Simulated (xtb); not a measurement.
# C2H6BFN (SMILES N[B]CCF) at GFN-FF

What is the energy change on altering one bond length of C2H6BFN at GFN-FF? 

Program for the calculation: xtb 6.7.1.

20 further runs of the same task are left out: 20 set aside as unsound or not needed.

**1. The system as given**

The species is C2H6BFN (11 atoms), meant as a doublet with charge 0. As SMILES, `N[B]CCF`. Geometry: relaxed at GFN2-xTB. This is one conformer, not always the lowest.

Bond lengths: N1–B2 1.372 Å, B2–C3 1.592 Å, C3–C4 1.524 Å, C4–F5 1.379 Å, N1–H6 1.007 Å, N1–H7 1.016 Å, C3–H8 1.093 Å, C3–H9 1.097 Å, C4–H10 1.095 Å, C4–H11 1.097 Å. Some angles: N1–B2–C3 121.8°, B2–C3–C4 115.3°, C3–C4–F5 110.6°, B2–N1–H6 124.9°, B2–N1–H7 123.9°, B2–C3–H8 109.1°, B2–C3–H9 110.5°, C4–C3–H8 106.8°, C4–C3–H9 107.8°, C3–C4–H10 111.7°.

**2. Energy and gradient at GFN-FF**

mol.xyz reads:

```xyz
11

N     -0.10157     1.32351     1.75386
B      0.51932     0.77114     0.66207
C     -0.30105     0.02424    -0.48006
C      0.44170    -1.10682    -1.18091
F      0.77463    -2.09807    -0.28136
H      0.36894     1.81401     2.49744
H     -1.10144     1.26760     1.92634
H     -0.57950     0.74641    -1.25184
H     -1.23389    -0.38708    -0.07622
H      1.38386    -0.76236    -1.61955
H     -0.17099    -1.59256    -1.94978
```

The run is started by

```bash
$ xtb mol.xyz --grad --gfnff --uhf 1 -P 1 | tee xtb.out
```

Standard output:

```text
* xtb version 6.7.1
   ID    Z sym.   atoms
    1    7 N      1
    2    5 B      2
    3    6 C      3, 4
    4    9 F      5
    5    1 H      6-11

           -------------------------------------------------
          |                Calculation Setup                |
           -------------------------------------------------

          program call               : xtb mol.xyz --grad --gfnff --uhf 1 -P 1
          coordinate file            : mol.xyz
          omp threads                :                     1

          ==================== Thresholds ====================
          CN  :   150.00000
          rep :   500.00000
          disp:  2500.00000
          HB1 :   250.00000
          HB2 :   450.00000

          Pauling EN used:
          Z : 1  EN :  2.20
          Z : 5  EN :  2.04
          Z : 6  EN :  2.55
          Z : 7  EN :  3.04
          Z : 9  EN :  3.98
          electric field strengths (au): 0.000

           -------------------------------------------------
          |           Force Field Initialization            |
           -------------------------------------------------

          distances ...
          ----------------------------------------
          generating topology and atomic info file ...
          pair mat ...
          computing topology distances matrix with Floyd-Warshall algo ...
          making topology EEQ charges ...
          #fragments for EEQ constrain: 1
          ----------------------------------------
          generating topology and atomic info file ...
          pair mat ...
          computing topology distances matrix with Floyd-Warshall algo ...
          making topology EEQ charges ...
          #fragments for EEQ constrain: 1
          rings ...
          # BATM   46
          # H in HB   2

  atom   neighbors  erfCN metchar sp-hybrid imet pi  qest     coordinates
    1  N       3    2.79   0.00         3    0    1  -0.295   -0.191939    2.501071    3.314315
    2  B       2    1.91   0.01         1    0    1   0.065    0.981373    1.457243    1.251131
    3  C       4    3.48   0.00         3    0    0  -0.038   -0.568902    0.045807   -0.907182
    4  C       4    3.49   0.00         3    0    0   0.069    0.834692   -2.091587   -2.231596
    5  F       1    0.98   0.00         0    0    0  -0.313    1.463839   -3.964778   -0.531693
    6  H       1    0.98   0.00         0    0    0   0.141    0.697196    3.427982    4.719478
    7  H       1    0.98   0.00         0    0    0   0.141   -2.081420    2.395417    3.640255
    8  H       1    0.97   0.00         0    0    0   0.059   -1.095096    1.410510   -2.365635
    9  H       1    0.97   0.00         0    0    0   0.059   -2.331714   -0.731475   -0.144035
   10  H       1    0.97   0.00         0    0    0   0.056    2.615116   -1.440652   -3.060506
   11  H       1    0.97   0.00         0    0    0   0.056   -0.323124   -3.009502   -3.684550

          #atoms :   11
          #bonds :   10
          #angl  :   16
          #tors  :   12
          #nmol  :   1
          #optfrag :   1
           -------------------------------------------------
          |                   G F N - F F                   |
          |          A general generic force-field          |
          |                  Version 1.0.3                  |
           -------------------------------------------------
          Number of HB bonds (bound hydrogen)     0
          Number of HB bonds (unbound hydrogen)   12
          Number of XB bonds                      0

 E+G (total)                   0 d,  0 h,  0 min,  0.000 sec
 distance/D3 list               ...        0 min,  0.000 sec (  0.933%)
 non bonded repulsion           ...        0 min,  0.000 sec ( 16.141%)
 dCN                            ...        0 min,  0.000 sec (  4.500%)
 EEQ energy and q               ...        0 min,  0.000 sec (  8.588%)
 D3                             ...        0 min,  0.000 sec ( 13.601%)
 EEQ gradient                   ...        0 min,  0.000 sec (  3.212%)
 bonds                          ...        0 min,  0.000 sec (  9.956%)
 bend and torsion               ...        0 min,  0.000 sec ( 15.558%)
 bonded ATM                     ...        0 min,  0.000 sec (  7.351%)
 HB/XB (incl list setup)        ...        0 min,  0.000 sec ( 14.439%)

         :::::::::::::::::::::::::::::::::::::::::::::::::::::
         ::                     SUMMARY                     ::
         :::::::::::::::::::::::::::::::::::::::::::::::::::::
         :: total energy              -1.475891015745 Eh    ::
         :: gradient norm              0.080684814418 Eh/a0 ::
         ::.................................................::
         :: bond energy               -1.519116341315 Eh    ::
         :: angle energy               0.022658696180 Eh    ::
         :: torsion energy             0.000019232339 Eh    ::
         :: repulsion energy           0.070231433616 Eh    ::
         :: electrostat energy        -0.045304164361 Eh    ::
         :: dispersion energy         -0.004017396419 Eh    ::
         :: HB energy                 -0.000000001176 Eh    ::
         :: XB energy                  0.000000000000 Eh    ::
         :: bonded atm energy         -0.000362474609 Eh    ::
         :: external energy            0.000000000000 Eh    ::
         :: add. restraining           0.000000000000 Eh    ::
         :: total charge               0.000000000000 e     ::
         :::::::::::::::::::::::::::::::::::::::::::::::::::::

           -------------------------------------------------
          |                Property Printout                |
           -------------------------------------------------

molecular dipole:
                 x           y           z       tot (Debye)
 q only:       -0.458       1.003      -0.185       2.842

           -------------------------------------------------
          | TOTAL ENERGY               -1.475891015745 Eh   |
          | GRADIENT NORM               0.080684814418 Eh/α |
           -------------------------------------------------
########################################################################
[WARNING] Runtime exception occurred
-1- gfnff_setup: Could not read topology file.
########################################################################

------------------------------------------------------------------------
------------------------------------------------------------------------
 total:
 * wall-time:     0 d,  0 h,  0 min,  0.002 sec
 *  cpu-time:     0 d,  0 h,  0 min,  0.002 sec
 * ratio c/w:     0.995 speedup
 SCF:
 * wall-time:     0 d,  0 h,  0 min,  0.000 sec
 *  cpu-time:     0 d,  0 h,  0 min,  0.000 sec
 * ratio c/w:     0.994 speedup
```

Standard error:

```text
normal termination of xtb
```

It took 0.017 s on 1 thread of Intel Xeon 6975P-C (Granite Rapids), shared host.

**3. The distorted shape at the same level**

coord reads:

```
$coord angs
    -0.0597980     1.2151720     1.8696400  N
     0.5610920     0.6628020     0.7778500  B
    -0.2592780    -0.0840980    -0.3642800  C
     0.4834720    -1.2151580    -1.0651300  C
     0.8164020    -2.2064080    -0.1655800  F
     0.4107120     1.7056720     2.6132200  H
    -1.0596680     1.1592620     2.0421200  H
    -0.5795000     0.7464100    -1.2518400  H
    -1.1921180    -0.4954180     0.0395600  H
     1.4256320    -0.8706980    -1.5037700  H
    -0.1292180    -1.7008980    -1.8340000  H
$end
```

The run is started by

```bash
$ xtb --gfnff --uhf 1 --grad -- coord > xtb.out 2> xtb.err
```

Standard output:

```text
* xtb version 6.7.1
   ID    Z sym.   atoms
    1    7 N      1
    2    5 B      2
    3    6 C      3, 4
    4    9 F      5
    5    1 H      6-11

           -------------------------------------------------
          |                Calculation Setup                |
           -------------------------------------------------

          program call               : xtb --gfnff --uhf 1 --grad -- coord
          coordinate file            : coord
          omp threads                :                     1

          ==================== Thresholds ====================
          CN  :   150.00000
          rep :   500.00000
          disp:  2500.00000
          HB1 :   250.00000
          HB2 :   450.00000

          Pauling EN used:
          Z : 1  EN :  2.20
          Z : 5  EN :  2.04
          Z : 6  EN :  2.55
          Z : 7  EN :  3.04
          Z : 9  EN :  3.98
          electric field strengths (au): 0.000

           -------------------------------------------------
          |           Force Field Initialization            |
           -------------------------------------------------

          distances ...
          ----------------------------------------
          generating topology and atomic info file ...
          pair mat ...
          computing topology distances matrix with Floyd-Warshall algo ...
          making topology EEQ charges ...
          #fragments for EEQ constrain: 1
          ----------------------------------------
          generating topology and atomic info file ...
          pair mat ...
          computing topology distances matrix with Floyd-Warshall algo ...
          making topology EEQ charges ...
          #fragments for EEQ constrain: 1
          rings ...
          # BATM   46
          # H in HB   2

  atom   neighbors  erfCN metchar sp-hybrid imet pi  qest     coordinates
    1  N       3    2.79   0.00         3    0    1  -0.295   -0.113002    2.296342    3.533108
    2  B       2    1.91   0.01         1    0    1   0.065    1.060310    1.252514    1.469923
    3  C       4    3.42   0.00         3    0    0  -0.038   -0.489964   -0.158922   -0.688389
    4  C       4    3.49   0.00         3    0    0   0.069    0.913630   -2.296316   -2.012804
    5  F       1    0.98   0.00         0    0    0  -0.313    1.542776   -4.169507   -0.312901
    6  H       1    0.98   0.00         0    0    0   0.141    0.776133    3.223253    4.938270
    7  H       1    0.98   0.00         0    0    0   0.141   -2.002482    2.190688    3.859048
    8  H       1    0.88   0.05         0    0    0   0.059   -1.095096    1.410510   -2.365635
    9  H       1    0.97   0.00         0    0    0   0.059   -2.252777   -0.936204    0.074758
   10  H       1    0.97   0.00         0    0    0   0.056    2.694054   -1.645381   -2.841713
   11  H       1    0.97   0.00         0    0    0   0.056   -0.244187   -3.214231   -3.465758

          #atoms :   11
          #bonds :   10
          #angl  :   16
          #tors  :   12
          #nmol  :   1
          #optfrag :   1
           -------------------------------------------------
          |                   G F N - F F                   |
          |          A general generic force-field          |
          |                  Version 1.0.3                  |
           -------------------------------------------------
          Number of HB bonds (bound hydrogen)     0
          Number of HB bonds (unbound hydrogen)   12
          Number of XB bonds                      0

 E+G (total)                   0 d,  0 h,  0 min,  0.000 sec
 distance/D3 list               ...        0 min,  0.000 sec (  0.915%)
 non bonded repulsion           ...        0 min,  0.000 sec ( 15.682%)
 dCN                            ...        0 min,  0.000 sec (  5.023%)
 EEQ energy and q               ...        0 min,  0.000 sec (  8.907%)
 D3                             ...        0 min,  0.000 sec ( 14.403%)
 EEQ gradient                   ...        0 min,  0.000 sec (  2.623%)
 bonds                          ...        0 min,  0.000 sec ( 10.279%)
 bend and torsion               ...        0 min,  0.000 sec ( 13.645%)
 bonded ATM                     ...        0 min,  0.000 sec (  7.644%)
 HB/XB (incl list setup)        ...        0 min,  0.000 sec ( 14.982%)

         :::::::::::::::::::::::::::::::::::::::::::::::::::::
         ::                     SUMMARY                     ::
         :::::::::::::::::::::::::::::::::::::::::::::::::::::
         :: total energy              -1.462207644247 Eh    ::
         :: gradient norm              0.143482661243 Eh/a0 ::
         ::.................................................::
         :: bond energy               -1.499437802256 Eh    ::
         :: angle energy               0.022613563660 Eh    ::
         :: torsion energy             0.000017805101 Eh    ::
         :: repulsion energy           0.064240822616 Eh    ::
         :: electrostat energy        -0.045240725137 Eh    ::
         :: dispersion energy         -0.004027303005 Eh    ::
         :: HB energy                 -0.000000001176 Eh    ::
         :: XB energy                  0.000000000000 Eh    ::
         :: bonded atm energy         -0.000374004050 Eh    ::
         :: external energy            0.000000000000 Eh    ::
         :: add. restraining           0.000000000000 Eh    ::
         :: total charge              -0.000000000000 e     ::
         :::::::::::::::::::::::::::::::::::::::::::::::::::::

           -------------------------------------------------
          |                Property Printout                |
           -------------------------------------------------

molecular dipole:
                 x           y           z       tot (Debye)
 q only:       -0.459       1.005      -0.188       2.849

           -------------------------------------------------
          | TOTAL ENERGY               -1.462207644247 Eh   |
          | GRADIENT NORM               0.143482661243 Eh/α |
           -------------------------------------------------
########################################################################
[WARNING] Runtime exception occurred
-1- gfnff_setup: Could not read topology file.
########################################################################

------------------------------------------------------------------------
------------------------------------------------------------------------
 total:
 * wall-time:     0 d,  0 h,  0 min,  0.002 sec
 *  cpu-time:     0 d,  0 h,  0 min,  0.002 sec
 * ratio c/w:     0.999 speedup
 SCF:
 * wall-time:     0 d,  0 h,  0 min,  0.000 sec
 *  cpu-time:     0 d,  0 h,  0 min,  0.000 sec
 * ratio c/w:     0.997 speedup
```

Standard error:

```text
normal termination of xtb
```

Run time: 0.017 s. Hardware: 1 thread of Intel Xeon 6975P-C (Granite Rapids), shared host.

**4. What came out**

Level: GFN-FF.

| quantity | value |
| --- | --- |
| first shape: steric energy (arbitrary zero) | -1.47589 Eh |
| first shape: dipole moment (from atomic charges) | 2.84 D |
| first shape: dispersion energy | -10.55 kJ/mol |
| first shape: largest force on an atom | 2.306 eV/Å |
| distorted shape: steric energy (arbitrary zero) | -1.46221 Eh |
| distorted shape: dipole moment (from atomic charges) | 2.85 D |
| distorted shape: dispersion energy | -10.57 kJ/mol |
| distorted shape: largest force on an atom | 4.448 eV/Å |
| energy change with the C3–H8 bond stretched from 1.093 to 1.257 Å | 0.372 eV |

With the C3–H8 bond stretched from 1.093 to 1.257 Å the energy rises by 0.37 eV (8.6 kcal/mol). The first shape isn't relaxed at this level, so the change isn't measured from a minimum. The largest force (first shape) is 2.31 eV/Å: the shape isn't a stationary point for this species at this level.
